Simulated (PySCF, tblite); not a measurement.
# C₄H₁₆B₃N₃: geometry, infrared bands and NMR shifts

Wanted: the infrared bands and NMR shifts of C₄H₁₆B₃N₃ (`CNB(N)N(C)BB(C)C`), by calculation.

The runs use tblite 0.8.0 and PySCF 2.14.0, with density-fitted response routines of our own; the level of theory stands in each step. All values are computed, except where a source is named. Atoms are numbered from 0 throughout.

## Step 1: The starting structure

26 atoms, charge 0, multiplicity 1; geometry from: force field or distance geometry start.

Bonds of the start (Å): C0–N1 1.48, N1–B2 1.52, B2–N3 1.53, B2–N4 1.55, N4–C5 1.46, N4–B6 1.54, B6–B7 1.66, B7–C8 1.59, B7–C9 1.60, C0–H10 1.10, C0–H11 1.12, C0–H12 1.11, N1–H13 1.04, N3–H14 1.03, N3–H15 1.05, C5–H16 1.12, C5–H17 1.11, C5–H18 1.12, B6–H19 1.18, C8–H20 1.11, C8–H21 1.11, C8–H22 1.12, C9–H23 1.11, C9–H24 1.10, C9–H25 1.10.

## Step 2: Optimising the geometry with GFN2-xTB

Job settings and geometry (Å):

```
{"job": {"kind": "relax", "xc": "GFN2-xTB", "basis": "xTB"}, "charge": 0, "multiplicity": 1}
C      2.743900    -1.528500     0.310900
N      2.166600    -0.722000    -0.785100
B      1.504100     0.522800    -0.211400
N      1.978500     1.910900    -0.663000
N      0.306500     0.386700     0.755900
C      0.556600     1.121200     1.991500
B     -0.951700     0.923000     0.056600
B     -2.104800    -0.136700    -0.478800
C     -3.371600     0.416400    -1.267300
C     -1.946200    -1.702400    -0.205200
H      3.237100    -2.418900    -0.117900
H      1.936200    -1.881400     1.008400
H      3.491900    -0.939700     0.883800
H      1.434700    -1.296000    -1.248000
H      1.911900     1.941500    -1.694600
H      2.988900     1.966900    -0.392700
H      1.472800     0.726500     2.497400
H     -0.286100     0.971000     2.701000
H      0.696500     2.216800     1.820700
H     -1.053200     2.073000    -0.184800
H     -3.042400     0.957100    -2.178200
H     -4.054300    -0.406600    -1.560200
H     -3.926000     1.134500    -0.605500
H     -1.894200    -1.888400     0.883300
H     -2.799600    -2.261800    -0.623300
H     -1.016900    -2.063500    -0.680200
```

Run with:

```
$ OMP_NUM_THREADS=1 python probes_run.py task.json out
```

This one command runs all jobs of the session in turn.

The log of the run:

```text
step      E/eV     max force
  0    -792.73853    1.874
  1    -792.99292    1.234
  2    -793.19841    0.699
  3    -793.23786    0.656
  4    -793.29591    0.581
  5    -793.33175    0.556
  6    -793.39386    0.511
  7    -793.42624    0.490
  8    -793.46249    0.491
  9    -793.49519    0.511
 10    -793.54189    0.632
 11    -793.59641    0.806
 12    -793.66743    0.712
 13    -793.75263    0.781
 14    -793.84269    0.614
 15    -793.92022    0.847
 16    -793.98448    0.722
 17    -794.03559    0.524
 18    -794.08374    1.135
 19    -794.13058    1.042
 20    -794.21152    0.921
 21    -794.39204    0.674
 22    -794.48357    0.791
 23    -794.62608    1.317
 24    -794.72802    1.366
 25    -794.78996    1.646
 26    -794.87895    0.628
 27    -794.92631    0.559
 28    -795.03907    1.318
 29    -795.08299    0.598
 30    -795.13767    0.423
 31    -795.17566    0.357
 32    -795.20378    0.388
 33    -795.22427    0.299
 34    -795.23393    0.621
 35    -795.24412    0.267
 36    -795.25643    0.230
 37    -795.28199    0.365
 38    -795.29440    0.355
 39    -795.31868    0.258
 40    -795.33519    0.257
 41    -795.35203    0.260
 42    -795.36730    0.291
 43    -795.38142    0.260
 44    -795.39639    0.234
 45    -795.41307    0.259
 46    -795.43045    0.259
 47    -795.44797    0.314
 48    -795.46494    0.288
 49    -795.48157    0.256
 50    -795.49834    0.248
 51    -795.51411    0.242
 52    -795.52985    0.289
 53    -795.54803    0.265
 54    -795.56885    0.310
 55    -795.58910    0.322
 56    -795.60268    0.395
 57    -795.62389    0.374
 58    -795.64731    0.343
 59    -795.68028    0.319
 60    -795.70190    0.346
 61    -795.72126    0.283
 62    -795.74185    0.339
 63    -795.76503    0.354
 64    -795.79105    0.327
 65    -795.81526    0.301
 66    -795.83492    0.420
 67    -795.79217    0.856
 68    -795.86922    0.410
 69    -795.88540    0.349
 70    -795.92124    0.323
 71    -795.92689    0.185
 72    -795.93560    0.180
 73    -795.94600    0.272
 74    -795.95297    0.201
 75    -795.96067    0.275
 76    -795.96782    0.270
 77    -795.97406    0.266
 78    -795.97927    0.186
 79    -795.98520    0.253
 80    -795.99089    0.181
 81    -795.99586    0.145
 82    -795.99893    0.111
 83    -796.00084    0.085
 84    -796.00270    0.085
 85    -796.00468    0.092
 86    -796.00659    0.100
 87    -796.00840    0.085
 88    -796.01012    0.082
 89    -796.01168    0.089
 90    -796.01296    0.079
 91    -796.01408    0.082
 92    -796.01533    0.084
 93    -796.01718    0.128
 94    -796.01984    0.140
 95    -796.02280    0.120
 96    -796.02528    0.094
 97    -796.02735    0.087
 98    -796.02940    0.114
 99    -796.03183    0.134
100    -796.03403    0.111
101    -796.03623    0.109
102    -796.03879    0.117
103    -796.04363    0.139
104    -796.04792    0.139
105    -796.05178    0.111
106    -796.05466    0.092
107    -796.05692    0.080
108    -796.05876    0.074
109    -796.06016    0.068
110    -796.06131    0.068
111    -796.06253    0.079
112    -796.06422    0.081
113    -796.06651    0.090
114    -796.06874    0.085
115    -796.07047    0.071
116    -796.07213    0.082
117    -796.07393    0.077
118    -796.07576    0.080
119    -796.07721    0.080
120    -796.07826    0.079
121    -796.07912    0.063
122    -796.08005    0.088
123    -796.08125    0.095
124    -796.08248    0.085
125    -796.08351    0.072
126    -796.08452    0.065
127    -796.08560    0.092
128    -796.08678    0.092
129    -796.08784    0.081
130    -796.08872    0.078
131    -796.08963    0.095
132    -796.09067    0.089
133    -796.09181    0.075
134    -796.09291    0.094
135    -796.09400    0.065
136    -796.09514    0.077
137    -796.09655    0.076
138    -796.09815    0.100
139    -796.09998    0.100
140    -796.10176    0.092
141    -796.10380    0.135
142    -796.10587    0.110
143    -796.10839    0.101
144    -796.11049    0.131
145    -796.11224    0.112
146    -796.11388    0.084
147    -796.11603    0.097
148    -796.11857    0.119
149    -796.12139    0.129
150    -796.12450    0.166
151    -796.12752    0.124
152    -796.12977    0.104
153    -796.13153    0.101
154    -796.13350    0.082
155    -796.13572    0.086
156    -796.13697    0.079
157    -796.13891    0.090
158    -796.14080    0.091
159    -796.14336    0.106
160    -796.14590    0.117
161    -796.14787    0.107
162    -796.14903    0.065
163    -796.14972    0.050
164    -796.15024    0.061
165    -796.15079    0.054
166    -796.15142    0.047
167    -796.15179    0.038
168    -796.15207    0.030
169    -796.15226    0.029
170    -796.15245    0.031
171    -796.15264    0.023
172    -796.15280    0.025
173    -796.15294    0.022
174    -796.15304    0.019
175    -796.15315    0.019
176    -796.15325    0.020
177    -796.15334    0.023
178    -796.15342    0.018
179    -796.15350    0.018
180    -796.15360    0.019
181    -796.15375    0.024
182    -796.15392    0.028
183    -796.15410    0.025
184    -796.15427    0.021
185    -796.15442    0.027
186    -796.15457    0.026
187    -796.15470    0.023
188    -796.15484    0.023
189    -796.15501    0.026
190    -796.15525    0.026
191    -796.15561    0.033
192    -796.15608    0.046
193    -796.15663    0.053
194    -796.15725    0.052
195    -796.15806    0.060
196    -796.15915    0.075
197    -796.16032    0.090
198    -796.16121    0.069
199    -796.16163    0.059
200    -796.16149    0.053
201    -796.16205    0.049
202    -796.16220    0.042
203    -796.16242    0.036
204    -796.16275    0.028
205    -796.16289    0.030
206    -796.16310    0.028
207    -796.16337    0.031
208    -796.16351    0.029
209    -796.16362    0.021
210    -796.16369    0.028
211    -796.16378    0.016
212    -796.16385    0.020
213    -796.16396    0.016
214    -796.16401    0.015
215    -796.16406    0.014
216    -796.16412    0.013
217    -796.16417    0.015
218    -796.16421    0.012
219    -796.16425    0.010
```

Step by step: (not every step is listed)

| step | energy from step 0 (eV) | largest force (eV/Å) |
| --- | --- | --- |
| 0 | 0.0000 | 1.8738 |
| 1 | -0.2544 | 1.2342 |
| 2 | -0.4599 | 0.6987 |
| 3 | -0.4993 | 0.6563 |
| 4 | -0.5574 | 0.5805 |
| 5 | -0.5932 | 0.5555 |
| 6 | -0.6553 | 0.5113 |
| 7 | -0.6877 | 0.4901 |
| 8 | -0.7240 | 0.4910 |
| 28 | -2.3005 | 1.3182 |
| 48 | -2.7264 | 0.2879 |
| 68 | -3.1307 | 0.4104 |
| 88 | -3.2716 | 0.0816 |
| 108 | -3.3202 | 0.0739 |
| 128 | -3.3483 | 0.0916 |
| 148 | -3.3800 | 0.1193 |
| 168 | -3.4135 | 0.0298 |
| 188 | -3.4163 | 0.0228 |
| 208 | -3.4250 | 0.0287 |
| 214 | -3.4255 | 0.0148 |
| 215 | -3.4255 | 0.0136 |
| 216 | -3.4256 | 0.0127 |
| 217 | -3.4256 | 0.0149 |
| 218 | -3.4257 | 0.0123 |
| 219 | -3.4257 | 0.0103 |

Distances of close pairs at the start and the end, largest changes first:

| bond | before (Å) | after (Å) | change (Å) |
| --- | --- | --- | --- |
| N4–B6 | 1.536 | 1.400 | -0.136 |
| B2–N3 | 1.535 | 1.410 | -0.125 |
| N1–B2 | 1.522 | 1.408 | -0.115 |
| B2–N4 | 1.545 | 1.468 | -0.078 |
| N3–H15 | 1.047 | 1.003 | -0.045 |
| C0–N1 | 1.478 | 1.440 | -0.038 |
| C8–H22 | 1.123 | 1.091 | -0.032 |
| N3–H14 | 1.034 | 1.002 | -0.032 |

The final coordinates are the input of the step that follows.

## Step 3: Vibrational analysis with GFN2-xTB

Job settings and geometry (Å):

```
{"job": {"kind": "ir", "xc": "GFN2-xTB", "basis": "xTB"}, "charge": 0, "multiplicity": 1}
C      2.029066    -1.410092    -1.097548
N      1.129442    -0.715904    -0.212817
B      1.214296     0.584701     0.318973
N      2.393710     1.347486     0.191568
N      0.062492     1.128732     1.047667
C      0.345196     2.219485     1.970271
B     -1.250020     0.690564     0.836725
B     -1.655550    -0.503388    -0.245230
C     -1.791720    -0.200414    -1.800959
C     -2.119229    -1.951611     0.228105
H      1.487465    -1.825353    -1.952619
H      2.542253    -2.234485    -0.586661
H      2.783906    -0.724745    -1.479364
H      0.298385    -1.245244    -0.004807
H      2.474189     2.298663     0.495947
H      3.212969     1.013478    -0.280313
H      1.208551     1.979545     2.595424
H     -0.513315     2.397371     2.615776
H      0.559579     3.147600     1.429561
H     -2.083462     1.242017     1.475994
H     -0.929254     0.344756    -2.181194
H     -1.931769    -1.083706    -2.423246
H     -2.651935     0.448181    -1.970189
H     -1.714590    -2.266506     1.189201
H     -3.203268    -1.917931     0.349668
H     -1.918433    -2.740585    -0.496661
```

The log of the run:

```text
mode    cm-1     km/mol
  1      34.0      0.34
  2      46.1      0.17
  3      59.7      0.51
  4      75.3      0.21
  5      78.9      0.72
  6      95.6      0.75
  7     122.6      1.01
  8     136.0      1.88
  9     174.9      1.93
 10     190.6      0.41
 11     257.4      2.61
 12     266.1      2.47
 13     289.8      8.14
 14     294.7     16.65
 15     325.5     41.04
 16     347.4     97.95
 17     374.3      0.23
 18     436.4     15.25
 19     456.0      2.40
 20     467.2      0.57
 21     532.6     19.25
 22     569.6    143.03
 23     656.7      4.91
 24     704.3      3.35
 25     741.1     65.69
 26     745.8      3.08
 27     818.3     89.24
 28     831.7      6.38
 29     872.2      2.18
 30     882.1     71.98
 31    1012.5      5.54
 32    1053.4     23.65
 33    1074.8     66.12
 34    1076.2     39.32
 35    1095.2     47.02
 36    1103.5     10.25
 37    1112.7      2.81
 38    1136.4     48.67
 39    1176.8     32.24
 40    1251.4    171.44
 41    1330.0     49.45
 42    1374.8    241.89
 43    1379.4     16.08
 44    1389.2     25.76
 45    1409.9    106.67
 46    1417.3      4.97
 47    1456.9    216.55
 48    1487.4      7.48
 49    1490.9      2.37
 50    1494.6      0.99
 51    1499.0      3.09
 52    1500.1     19.25
 53    1503.2     20.52
 54    1505.8     12.62
 55    1512.9      1.15
 56    1541.4    145.78
 57    2478.3    238.26
 58    2893.2     77.18
 59    2918.4     63.82
 60    2944.8     61.64
 61    2962.0     56.53
 62    2986.6     23.57
 63    2994.0     38.19
 64    2996.3     35.55
 65    3003.4    111.65
 66    3011.9     38.29
 67    3012.4     36.66
 68    3016.3     42.90
 69    3019.2     17.76
 70    3473.2      3.81
 71    3536.8      1.11
 72    3577.1      0.82
```

Which atoms move in the most intense modes:

| cm⁻¹ | km/mol | atoms |
| --- | --- | --- |
| 570 | 143.0 | B2 45 %, H13 25 %, N4 12 % |
| 1251 | 171.4 | B2 28 %, N4 23 %, H13 19 % |
| 1375 | 241.9 | N4 32 %, B6 23 %, B2 12 % |
| 1410 | 106.7 | H12 26 %, H11 15 %, H10 15 %, C0 15 % |
| 1457 | 216.6 | N1 28 %, B2 26 %, H11 13 %, H10 11 % |
| 1541 | 145.8 | H15 36 %, H14 35 %, N3 14 % |
| 2478 | 238.3 | H19 92 % |
| 3003 | 111.7 | H21 61 %, H25 11 % |

## Step 4: Shielding tensors: PBE0/pcSseg-1

Same as in step 3 but for these lines:

```diff
@@ -1,2 +1,2 @@
-{"job": {"kind": "ir", "xc": "GFN2-xTB", "basis": "xTB"}, "charge": 0, "multiplicity": 1}
+{"job": {"kind": "nmr", "xc": "PBE0", "basis": "pcSseg-1"}, "charge": 0, "multiplicity": 1}
 C      2.029066    -1.410092    -1.097548
```

Level: GIAO PBE0/pcSseg-1 NMR shielding, non-relativistic, gas phase.

The log of the run:

```text
coarse grid: 20712 points
cycle   1  E = -400.2994480105  dE =  9.847e-01  |g| = 6.494e-01  |ddm| = 4.337e+00
cycle   2  E = -400.2833526669  dE =  1.610e-02  |g| = 7.224e-01  |ddm| = 1.292e+00
cycle   3  E = -400.4073189312  dE = -1.240e-01  |g| = 7.779e-02  |ddm| = 7.052e-01
cycle   4  E = -400.4084603107  dE = -1.141e-03  |g| = 3.435e-02  |ddm| = 8.951e-02
cycle   5  E = -400.4087141400  dE = -2.538e-04  |g| = 1.029e-02  |ddm| = 3.237e-02
cycle   6  E = -400.4087375503  dE = -2.341e-05  |g| = 2.647e-03  |ddm| = 1.019e-02
cycle   7  E = -400.4087390263  dE = -1.476e-06  |g| = 6.944e-04  |ddm| = 2.724e-03
final grid: 197384 points
cycle   8  E = -400.4543998492  dE = -7.167e-05  |g| = 1.174e-02  |ddm| = 4.456e-02
cycle   9  E = -400.4543887094  dE =  1.114e-05  |g| = 1.386e-02  |ddm| = 2.065e-02
cycle  10  E = -400.4544330388  dE = -4.433e-05  |g| = 1.404e-03  |ddm| = 1.076e-02
cycle  11  E = -400.4544334859  dE = -4.472e-07  |g| = 3.157e-04  |ddm| = 1.280e-03
cycle  12  E = -400.4544335044  dE = -1.851e-08  |g| = 1.238e-04  |ddm| = 3.220e-04
cycle  13  E = -400.4544335080  dE = -3.562e-09  |g| = 2.874e-05  |ddm| = 1.388e-04
cycle  14  E = -400.4544335082  dE = -1.701e-10  |g| = 7.337e-06  |ddm| = 3.041e-05
converged SCF energy = -400.4544335082

GIAO shielding tensors (ppm)
atom      isotropic    diamagn.    paramagn.     s11        s22        s33       span
  0 C      157.028     242.753     -85.725    133.884    150.753    186.445     52.561
  1 N      197.074     329.197    -132.123    160.791    202.349    228.081     67.290
  2 B       77.993     199.617    -121.624     54.424     76.757    102.798     48.374
  3 N      215.155     318.232    -103.076    182.075    222.280    241.110     59.035
  4 N      115.041     326.795    -211.754    -12.313    124.390    233.046    245.360
  5 C      141.689     242.528    -100.838    110.960    130.647    183.462     72.502
  6 B       47.006     198.059    -151.053     -9.780     40.484    110.315    120.095
  7 B        3.860     195.380    -191.521    -83.283    -39.141    134.003    217.286
  8 C      169.808     254.103     -84.296    152.156    175.363    181.904     29.747
  9 C      168.179     254.340     -86.161    147.123    176.657    180.758     33.635
 10 H       29.033      30.152      -1.119     23.352     28.342     35.406     12.054
 11 H       28.893      28.288       0.604     23.789     26.280     36.610     12.821
 12 H       29.284      30.825      -1.541     24.678     29.009     34.165      9.487
 13 H       31.723      40.861      -9.139     22.725     30.502     41.941     19.216
 14 H       29.491      32.513      -3.023     22.479     28.094     37.899     15.420
 15 H       29.687      32.520      -2.833     22.439     28.655     37.968     15.529
 16 H       28.557      28.861      -0.304     24.558     27.162     33.951      9.393
 17 H       28.419      28.419       0.000     24.660     27.404     33.194      8.534
 18 H       28.456      29.222      -0.767     24.651     26.444     34.272      9.621
 19 H       25.623      33.357      -7.733     22.370     26.529     27.971      5.602
 20 H       30.433      34.684      -4.250     26.939     29.618     34.743      7.804
 21 H       30.695      32.605      -1.910     28.411     29.154     34.520      6.109
 22 H       30.867      31.454      -0.587     26.753     29.048     36.799     10.046
 23 H       30.180      33.334      -3.154     27.347     29.388     33.804      6.457
 24 H       30.845      30.234       0.611     26.773     28.687     37.076     10.302
 25 H       30.554      32.534      -1.979     28.324     29.061     34.277      5.953
```

It took 1.8 min on 1 thread of Arm Neoverse N1, shared host; peak memory 1.2 GiB.

Shifts follow as δ = σ(reference) − σ, with reference shieldings (ppm) from runs at the same level and on the same kind of geometry: 1H TMS 31.72, 13C TMS 186.9, 15N NH3 267.7, 11B BF3·OEt2 100.1. The references are single molecules in the gas phase, so shifts against H2O, NH3, PH3, H3PO4 or CFCl3 are not on the usual liquid scales and can be off by tens of ppm. Atoms listed in one row are averaged.

| atoms | environment | σ (ppm) | δ (ppm) | δ scaled to CDCl3 |
| --- | --- | --- | --- | --- |
| C5 | methyl carbon bonded to N | 141.7 | 45.2 | 42.2 |
| C0 | methyl carbon bonded to N | 157.0 | 29.9 | 27.3 |
| C8, C9 | methyl carbon bonded to B | 169.0 | 17.9 | 15.6 |
| H19 | hydrogen on a boron bonded to B, N | 25.62 | 6.09 | – |
| H16, H17, H18 | hydrogen on a methyl carbon bonded to N | 28.48 | 3.24 | 3.16 |
| H10, H11, H12 | hydrogen on a methyl carbon bonded to N | 29.07 | 2.65 | 2.60 |
| H14, H15 | hydrogen on a nitrogen bonded to B | 29.59 | 2.13 | – |
| H20, H21, H22, H23, H24, H25 | hydrogen on a methyl carbon bonded to B | 30.60 | 1.12 | 1.16 |
| H13 | hydrogen on a nitrogen bonded to C, B | 31.72 | -0.01 | – |
| N4 | nitrogen bonded to C, 2 B | 115.0 | 152.7 | – |
| N1 | nitrogen bonded to C, B, H | 197.1 | 70.7 | – |
| N3 | nitrogen bonded to B, 2 H | 215.2 | 52.6 | – |
| B7 | boron bonded to 2 C, B | 3.9 | 96.2 | – |
| B6 | boron bonded to B, N, H | 47.0 | 53.1 | – |
| B2 | boron bonded to 3 N | 78.0 | 22.1 | – |

The scaled column applies a straight-line fit of computed shieldings to shifts measured in CDCl3 (root-mean-square error 0.16 ppm for H, 1.9 ppm for C).

Charges from the same density, by scheme (e):

| atoms | Mulliken | IAO | Hirshfeld | ESP fit |
| --- | --- | --- | --- | --- |
| C0 | -0.09 | -0.29 | -0.06 | -0.12 |
| N1 | -0.58 | -0.42 | -0.18 | -0.32 |
| B2 | 0.63 | 0.34 | 0.20 | 0.18 |
| N3 | -0.49 | -0.60 | -0.27 | -0.83 |
| N4 | -0.67 | -0.28 | -0.16 | 0.15 |
| C5 | -0.09 | -0.29 | -0.06 | -0.48 |
| B6 | 0.27 | -0.02 | 0.06 | -0.26 |
| B7 | 0.01 | 0.17 | 0.12 | 0.66 |
| C8, C9 | -0.48 | -0.56 | -0.20 | -0.63 |

Mayer bond orders: C0–N1 0.99, N1–B2 1.14, B2–N3 1.20, B2–N4 0.94, N4–C5 0.95, N4–B6 1.28, B6–B7 1.01, B7–C8 1.04, B7–C9 1.05.

## Step 5: Outcome

```
                                                               quantity                                    value
                              strongest single infrared mode (GFN2-xTB)                    1375 cm⁻¹, 242 km/mol
                                           zero-point energy (GFN2-xTB)                           135.9 kcal/mol
13C shifts against TMS (PBE0/pcSseg-1, means over atoms taken as alike)                     45.2, 29.9, 17.9 ppm
 1H shifts against TMS (PBE0/pcSseg-1, means over atoms taken as alike)  6.09, 3.24, 2.65, 2.13, 1.12, -0.01 ppm
                                 15N shifts against NH3 (PBE0/pcSseg-1)                    152.7, 70.7, 52.6 ppm
                            11B shifts against BF3·OEt2 (PBE0/pcSseg-1)                     96.2, 53.1, 22.1 ppm
```

What this shows: The optimisation took 219 steps and gained 3.426 eV; among the close pairs (by a distance rule), N4–B6 changed most, from 1.536 to 1.400 Å. All 72 modes are real, so the xTB geometry is a minimum. The strongest single mode, at 1375 cm⁻¹, is spread over many atoms; the largest shares are those of N4, B6. GFN2-xTB is a fitted tight-binding method: band positions and strengths are rough. Its intensities can rank the bands wrongly. At PBE0/pcSseg-1: The widest tensor belongs to N4: span 245 ppm, with a paramagnetic part of -212 ppm.
